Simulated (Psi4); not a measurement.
# CH7GaSi (SMILES [CH3][GaH][SiH3]) at r2SCAN/6-31G(d) (spherical functions)

Aim: the vertical singlet–triplet gap of CH7GaSi at r2SCAN/6-31G* (spherical functions), from 2 runs. 

Program for the calculation: Psi4 1.11.

**1. Starting point**

The species is CH7GaSi (10 atoms), meant as a singlet with charge 0. As SMILES, `[CH3][GaH][SiH3]`. The coordinates come from a PBE0-D4/def2-TZVP relaxation.

Bond lengths: C1–Ga2 1.971 Å, Ga2–Si3 2.419 Å, C1–H4 1.090 Å, C1–H5 1.094 Å, C1–H6 1.093 Å, Ga2–H7 1.578 Å, Si3–H8 1.492 Å, Si3–H9 1.489 Å, Si3–H10 1.492 Å. Some angles: C1–Ga2–Si3 120.8°, C1–Ga2–H7 118.1°, Si3–Ga2–H7 121.0°, Ga2–C1–H4 113.1°, Ga2–C1–H5 109.2°, Ga2–C1–H6 110.1°, Ga2–Si3–H8 110.2°, Ga2–Si3–H9 114.2°, Ga2–Si3–H10 110.2°, H4–C1–H5 108.5°.

**2. Energy and forces at r2SCAN/6-31G(d) (spherical functions)**

Input file ch7gasi.json:

```json
{
  "schema_name": "qcschema_input",
  "schema_version": 1,
  "molecule": {
    "schema_name": "qcschema_molecule",
    "schema_version": 2,
    "symbols": ["C", "Ga", "Si", "H", "H", "H", "H", "H", "H", "H"],
    "geometry": [-2.12272936, 2.63446719, -1.17011842, 1.06108122, 1.24589643, 0.17631145, 1.48664754, -3.22254996, 1.04067218, -3.63639998, 1.24079417, -1.26687239, -1.78957064, 3.37391702, -3.07269468, -2.74803973, 4.22637248, -0.01077144, 3.32516209, 3.12674085, 0.65384524, 1.00344457, -4.71713435, -1.30164335, 4.01566801, -3.97012562, 2.02144004, -0.43784954, -4.03475425, 2.93531159],
    "molecular_charge": 0,
    "molecular_multiplicity": 1,
    "fix_symmetry": "c1"
  },
  "driver": "gradient",
  "model": {
    "method": "r2scan",
    "basis": "6-31G*"
  },
  "keywords": {
    "puream": true,
    "e_convergence": 1e-09,
    "d_convergence": 1e-08,
    "scf_type": "pk",
    "dft_radial_points": 99,
    "dft_spherical_points": 590,
    "scf_properties": ["WIBERG_LOWDIN_INDICES", "MAYER_INDICES", "DIPOLE"]
  }
}
```

Started as:

```console
$ psi4 --qcschema ch7gasi.json -n 1 --memory 2200MB
```

stdout (excerpt; [...] marks lines left out):

```text
[...]
  Running in c1 symmetry.
[...]
  Nuclear repulsion =  238.583028647494871
[...]
  Multiplicity = 1
[...]
  Nalpha       = 29
  Nbeta        = 29
[...]
    Number of basis functions: 78
[...]
   @RKS iter   1: -2254.11676359735202   -1.47567e+00   3.90850e-02 DIIS/ADIIS
[...]
   @RKS iter  13: -2256.27032447422243    9.09495e-13   2.04260e-09 DIIS
[...]
    Orbital Energies [Eh]
    ---------------------
    Doubly Occupied:
       1A   -371.984020     2A    -65.803743     3A    -45.764817
       4A    -40.491577     5A    -40.487862     6A    -40.487281
       7A    -10.023733     8A     -5.460406     9A     -5.188315
      10A     -3.731147    11A     -3.719416    12A     -3.717906
      13A     -3.529555    14A     -3.529364    15A     -3.529009
      16A     -0.755583    17A     -0.749890    18A     -0.748946
      19A     -0.747262    20A     -0.743471    21A     -0.646578
      22A     -0.498961    23A     -0.391156    24A     -0.367158
      25A     -0.366107    26A     -0.318030    27A     -0.317473
      28A     -0.260658    29A     -0.236299
[...]
  @RKS Final Energy: -2256.27032447422243
   => Energetics <=
    Nuclear Repulsion Energy =            238.5830286474948707
    One-Electron Energy =               -3615.5927689151840241
    Two-Electron Energy =                1224.6209399225808738
    DFT Exchange-Correlation Energy =    -103.8815241291139415
    Empirical Dispersion Energy =           0.0000000000000000
    VV10 Nonlocal Energy =                  0.0000000000000000
    Total Energy =                      -2256.2703244742224342
[...]
 Multipole Moments:
 ------------------------------------------------------------------------------------
     Multipole            Electronic (a.u.)      Nuclear  (a.u.)        Total (a.u.)
 ------------------------------------------------------------------------------------
 L = 1.  Multiply by 2.5417464519 to convert [e a0] to [Debye]
 Dipole X            :          3.5436745           -3.8062860           -0.2626115
 Dipole Y            :          4.9809047           -4.7304904            0.2504143
 Dipole Z            :          0.4883485           -0.6240616           -0.1357131
 Magnitude           :                                                    0.3874147
[...]
  -Total Gradient:
     Atom            X                  Y                   Z
    ------   -----------------  -----------------  -----------------
       1       -0.001928049792     0.000894026541    -0.000970666487
       2        0.000950368114     0.001217646052     0.000113559314
       3       -0.000291600251    -0.002590095103     0.000356228019
       4        0.001902530312     0.001973658768     0.000083764995
       5       -0.000723845920    -0.000967378244     0.002511972410
       6        0.000563535239    -0.002114961598    -0.001663620821
       7       -0.000536619584    -0.000620842940    -0.000072097362
       8        0.000218536171     0.000816730177     0.000630569933
       9       -0.000861198846     0.000770693872    -0.000419217060
      10        0.000647677621     0.000617319761    -0.000593270510
[...]
```

Run time: 1.8 min. Hardware: 1 thread of AMD EPYC 7R43 (Zen 3), shared host; peak memory 1.5 GiB.

**3. The triplet: the energy at U-r2SCAN/6-31G(d) (spherical functions)**

Input file ch7gasi.xyz:

```xyz
10
CH7GaSi
C     -1.123300     1.394100    -0.619200
Ga     0.561500     0.659300     0.093300
Si     0.786700    -1.705300     0.550700
H     -1.924300     0.656600    -0.670400
H     -0.947000     1.785400    -1.626000
H     -1.454200     2.236500    -0.005700
H      1.759600     1.654600     0.346000
H      0.531000    -2.496200    -0.688800
H      2.125000    -2.100900     1.069700
H     -0.231700    -2.135100     1.553300
```

Input file run.py:

```python
import psi4

psi4.set_memory('2200 MB')
psi4.set_num_threads(1)
psi4.core.set_output_file('output.dat', False)

with open('ch7gasi.xyz') as f:
    atoms = ''.join(f.readlines()[2:])
mol = psi4.geometry('0 3\n' + atoms + 'symmetry c1')

psi4.set_options({
    'basis': '6-31G*',
    'reference': 'uks',
    'puream': True,
    'e_convergence': 1e-09,
    'd_convergence': 1e-08,
    'scf_type': 'pk',
    'dft_radial_points': 99,
    'dft_spherical_points': 590,
    'maxiter': 100,
})

e_tot = psi4.energy('r2scan', molecule=mol)
print(f'total energy {e_tot:.8f} hartree = {e_tot * 27.211386:.5f} eV')
```

Started as:

```console
$ python run.py
```

output.dat (excerpt; [...] marks lines left out):

```text
[...]
  Running in c1 symmetry.
[...]
  Nuclear repulsion =  238.583028564977326
[...]
  Multiplicity = 3
[...]
  Nalpha       = 30
  Nbeta        = 28
[...]
    Number of basis functions: 78
[...]
   @UKS iter   1: -2253.56159800222758   -9.20512e-01   3.98315e-02 ADIIS/DIIS
[...]
   @UKS iter  18: -2256.14087755699393   -9.09495e-13   8.74388e-09 DIIS
[...]
   @S^2 Observed:                2.005031898E+00
[...]
    Orbital Energies [Eh]
    ---------------------
    Alpha Occupied:
       1A   -371.975474     2A    -65.868026     3A    -45.756307
       4A    -40.481684     5A    -40.481241     6A    -40.479424
       7A    -10.042381     8A     -5.452178     9A     -5.248186
      10A     -3.718836    11A     -3.713896    12A     -3.711128
      13A     -3.594180    14A     -3.587960    15A     -3.587524
      16A     -0.748271    17A     -0.746465    18A     -0.742262
      19A     -0.739904    20A     -0.735490    21A     -0.657911
      22A     -0.545539    23A     -0.411402    24A     -0.379354
      25A     -0.373520    26A     -0.353119    27A     -0.350622
      28A     -0.285140    29A     -0.270442    30A     -0.116241
    Alpha Virtual:
[...]
  @UKS Final Energy: -2256.14087755699393
   => Energetics <=
    Nuclear Repulsion Energy =            238.5830285649773259
    One-Electron Energy =               -3614.8121746243432426
    Two-Electron Energy =                1223.9168006350594169
    DFT Exchange-Correlation Energy =    -103.8285321326870729
    Empirical Dispersion Energy =           0.0000000000000000
    VV10 Nonlocal Energy =                  0.0000000000000000
    Total Energy =                      -2256.1408775569939280
[...]
 Multipole Moments:
 ------------------------------------------------------------------------------------
     Multipole            Electronic (a.u.)      Nuclear  (a.u.)        Total (a.u.)
 ------------------------------------------------------------------------------------
 L = 1.  Multiply by 2.5417464519 to convert [e a0] to [Debye]
 Dipole X            :          3.4191950           -3.8062860           -0.3870909
 Dipole Y            :          4.1716857           -4.7304904           -0.5588048
 Dipole Z            :          0.5645967           -0.6240616           -0.0594648
 Magnitude           :                                                    0.6823769
[...]
```

Standard output:

```text
total energy -2256.14087756 hartree = -61392.72029 eV
```

It took 3 min on 1 thread of AMD EPYC 7R43 (Zen 3), shared host; peak memory 1.5 GiB.

**4. Summary of results**

Level: r2SCAN/6-31G* (spherical functions).

| quantity | value |
| --- | --- |
| singlet: total energy | -2256.27032 Eh |
| singlet: dipole moment | 0.98 D |
| singlet: HOMO energy | -6.43 eV |
| singlet: LUMO energy | -2.22 eV |
| singlet: HOMO–LUMO gap | 4.21 eV |
| singlet: largest force on an atom | 0.143 eV/Å |
| triplet: total energy | -2256.14088 Eh |
| triplet: dipole moment | 1.73 D |
| triplet: HOMO energy (highest over α and β) | -3.16 eV |
| triplet: ⟨S²⟩ | 2.005 |
| vertical energy of the triplet above the singlet | 3.522 eV |

**Reading.** At this shape the triplet lies 3.52 eV (340 kJ/mol) above the singlet.
